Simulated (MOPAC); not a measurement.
# CH9GaSi2 (SMILES [CH3][Ga]([SiH3])[SiH3]) at MNDO

What is the vertical ionisation energy of CH9GaSi2 at MNDO? 

The calculation is run with MOPAC 23.2.5.

3 further runs of the same task are left out: 1 that didn't finish, 2 set aside as unsound or not needed.

## 1. The molecule

The species is CH9GaSi2 (13 atoms), meant as a singlet with charge 0. As SMILES, `[CH3][Ga]([SiH3])[SiH3]`. The shape was relaxed beforehand at MNDO.

Bond lengths: C1–Ga2 1.943 Å, Ga2–Si3 2.274 Å, Ga2–Si4 2.274 Å, C1–H5 1.101 Å, C1–H6 1.101 Å, C1–H7 1.104 Å, Si3–H8 1.375 Å, Si3–H9 1.373 Å, Si3–H10 1.373 Å, Si4–H11 1.373 Å, Si4–H12 1.375 Å, Si4–H13 1.373 Å. Some angles: C1–Ga2–Si3 108.4°, C1–Ga2–Si4 108.5°, Si3–Ga2–Si4 143.1°, Ga2–C1–H5 111.7°, Ga2–C1–H6 111.6°, Ga2–C1–H7 107.1°, Ga2–Si3–H8 109.6°, Ga2–Si3–H9 110.7°, Ga2–Si3–H10 111.3°, Ga2–Si4–H11 109.9°.

## 2. The harmonic vibrations at MNDO

File job.mop:

```
MNDO THERMO FORCE SINGLET AUX(PRECISION=6) T=10M THREADS=1
MNDO frequencies
[CH3][Ga]([SiH3])[SiH3]
C      0.022568 +1     1.519845 +1    -1.021065 +1
Ga    -0.017655 +1    -0.085575 +1     0.072469 +1
Si     0.890189 +1     0.404057 +1     2.099393 +1
Si    -0.944223 +1    -1.765944 +1    -1.148150 +1
H     -0.790321 +1     1.526972 +1    -1.764242 +1
H     -0.062146 +1     2.430555 +1    -0.407327 +1
H      0.992452 +1     1.528865 +1    -1.548034 +1
H      0.954181 +1    -0.736530 +1     2.864411 +1
H      0.116051 +1     1.318017 +1     2.770852 +1
H      2.166321 +1     0.893529 +1     1.969001 +1
H     -2.293300 +1    -1.551381 +1    -1.289267 +1
H     -0.771055 +1    -2.961639 +1    -0.492017 +1
H     -0.368449 +1    -1.883658 +1    -2.388798 +1
```

Started as:

```bash
mopac job.mop
```

job.out:

```text
MOPAC v23.2.5
MNDO CALCULATION RESULTS
[...]
           Empirical Formula: C H9 Ga Si2  =    13 atoms
      MOLECULAR POINT GROUP   :   Cs
[...]
 DIPOLE           X         Y         Z       TOTAL
 POINT-CHG.     2.690    -0.007    -0.053     2.690
 HYBRID        -1.265     0.004    -0.008     1.265
 SUM            1.425    -0.003    -0.061     1.426
          GRADIENT NORM =   0.01665
[...]
         ENERGY IS NOT MEANINGFULL. ZERO POINT ENERGY PRINTED
[...]
 FREQUENCY           -34.72         Si 3 -- H 10         +17.2% (-99.9%)      0.6%
[...]
 FREQUENCY           -22.33         Si 4 -- H 13         +13.7% (-99.9%)      7.4%
[...]
 FREQUENCY          2374.52         Si 3 -- H 10         +19.0% ( 42.7%)     98.2%
[...]
 FREQUENCY          3279.03         C  1 -- H  6         +50.6% ( 73.2%)     96.8%
[...]
 FREQUENCY          3279.11         C  1 -- H  7         +72.9% ( 87.6%)     99.5%
[...]
 FREQUENCY          3344.46         C  1 -- H  5         +37.5% ( 59.3%)     97.7%
[...]
   TEMP. (K)   PARTITION FUNCTION   H.O.F.    ENTHALPY  HEAT CAPACITY ENTROPY
                                   KCAL/MOL   CAL/MOLE    CAL/K/MOL  CAL/K/MOL
 298.00  VIB.     0.7823D+04                  4552.4992    26.5974    33.0918
         ROT.     0.2771D+06                   888.2803     2.9808    27.8844
         INT.     0.2167D+10                  5440.7795    29.5782    60.9762
         TRA.     0.1723D+28                  1480.4672     4.9680    40.8639
         TOT.                       34.122    6921.2467    34.5462   101.8401
 200.00  VIB.     0.5535D+03                  2259.5392    19.9491    23.8495
         ROT.     0.1523D+06                   596.1613     2.9808    26.6958
[...]
           FORCE CONSTANT IN CARTESIAN COORDINATES (Millidynes/A)
    ATOM   CHEMICAL       X               Y               Z
   NUMBER   SYMBOL  FORCE CONSTANT  FORCE CONSTANT  FORCE CONSTANT
      1       C        6.841027        8.273939        8.016974
      2      Ga        4.474406        3.585553        0.517885
      3      Si        4.573323        3.824341        4.683018
      4      Si        4.572265        3.825262        4.683156
      5       H        1.200996        4.294629        1.769675
      6       H        1.207354        4.267329        1.790616
      7       H        0.945620        0.705199        5.572549
      8       H        3.152784        0.239402        0.319851
      9       H        0.516716        0.831826        2.387348
     10       H        0.706941        0.961784        2.070317
[...]
 * JOB ENDED NORMALLY *
[...]
```

Wall time 0.2 s (1 thread of Arm Neoverse N1, shared host).

## 3. The doublet cation: a single-point energy at MNDO

File run.mop:

```
MNDO DOUBLET CHARGE=1 DISP 1SCF AUX(PRECISION=9) THREADS=1


C      0.022568 +1     1.519845 +1    -1.021065 +1
Ga    -0.017655 +1    -0.085575 +1     0.072469 +1
Si     0.890189 +1     0.404057 +1     2.099393 +1
Si    -0.944223 +1    -1.765944 +1    -1.148150 +1
H     -0.790321 +1     1.526972 +1    -1.764242 +1
H     -0.062146 +1     2.430555 +1    -0.407327 +1
H      0.992452 +1     1.528865 +1    -1.548034 +1
H      0.954181 +1    -0.736530 +1     2.864411 +1
H      0.116051 +1     1.318017 +1     2.770852 +1
H      2.166321 +1     0.893529 +1     1.969001 +1
H     -2.293300 +1    -1.551381 +1    -1.289267 +1
H     -0.771055 +1    -2.961639 +1    -0.492017 +1
H     -0.368449 +1    -1.883658 +1    -2.388798 +1
```

Started as:

```bash
mopac run.mop
```

run.out, shortened:

```text
MOPAC v23.2.5
MNDO CALCULATION RESULTS
[...]
           Empirical Formula: C H9 Ga Si2  =    13 atoms
      MOLECULAR POINT GROUP   :   Cs
[...]
     SCF FIELD WAS ACHIEVED
[...]
                              SUM =        229.04668 KCAL/MOL = FINAL HEAT OF FORMATION
          TOTAL ENERGY            =       -479.77656 EV
          ELECTRONIC ENERGY       =      -1663.96540 EV
          CORE-CORE REPULSION     =       1184.18884 EV
          COSMO AREA              =        168.24 SQUARE ANGSTROMS
          COSMO VOLUME            =        169.07 CUBIC ANGSTROMS
          IONIZATION POTENTIAL    =         13.643843 EV
          ALPHA SOMO LUMO (EV)    =        -13.644 -5.623
          BETA  SOMO LUMO (EV)    =        -14.552 -7.967
          NO. OF ALPHA ELECTRONS  =         12
          NO. OF BETA  ELECTRONS  =         11
          MOLECULAR WEIGHT        =        146.9881         POINT GROUP:  Cs
[...]
                             CARTESIAN COORDINATES
   1    C        0.022568000     1.519845000    -1.021065000
[...]
              NET ATOMIC CHARGES AND DIPOLE CONTRIBUTIONS
  ATOM NO.   TYPE          CHARGE      No. of ELECS.   s-Pop       p-Pop
    1          C          -0.361950        4.3620     1.26247     3.09948
    2         Ga           0.345512        2.6545     0.56131     2.09318
    3         Si           1.366092        2.6339     1.06012     1.57378
    4         Si           1.366368        2.6336     1.06013     1.57350
    5          H           0.021889        0.9781     0.97811
    6          H           0.022184        0.9778     0.97782
    7          H           0.024551        0.9754     0.97545
    8          H          -0.303633        1.3036     1.30363
    9          H          -0.294836        1.2948     1.29484
   10          H          -0.293864        1.2939     1.29386
   11          H          -0.296207        1.2962     1.29621
   12          H          -0.303572        1.3036     1.30357
[...]
 DIPOLE           X         Y         Z       TOTAL
 POINT-CHG.    -0.023    -3.174     2.124     3.819
 HYBRID         0.030     0.756    -0.519     0.917
 SUM            0.007    -2.419     1.605     2.903
[...]
                    (S**2)  =    0.775002
[...]
 * JOB ENDED NORMALLY *
[...]
```

Wall time 0.04 s (1 thread of Arm Neoverse N1, shared host).

## 4. Results

Level: MNDO.

| quantity | value |
| --- | --- |
| run 2, MNDO: heat of formation | 34.1 kcal/mol |
| run 2, MNDO: lowest harmonic wavenumber | 35i cm⁻¹ (imaginary) |
| run 2, MNDO: highest harmonic wavenumber | 3344 cm⁻¹ |
| doublet cation: total energy | -17.63146 Eh |
| doublet cation: HOMO energy (over α and β) | -13.64 eV |
| doublet cation: LUMO energy (over α and β) | -7.97 eV |
| doublet cation: heat of formation | 229.0 kcal/mol |
| doublet cation: ⟨S²⟩ | 0.775 |
| vertical ionisation energy (to the doublet cation) | 8.453 eV |

What this shows: The vertical ionisation energy comes to 8.45 eV (816 kJ/mol). 2 modes are imaginary (lowest 35i cm⁻¹); so small a value may be numerical noise or a very soft motion.
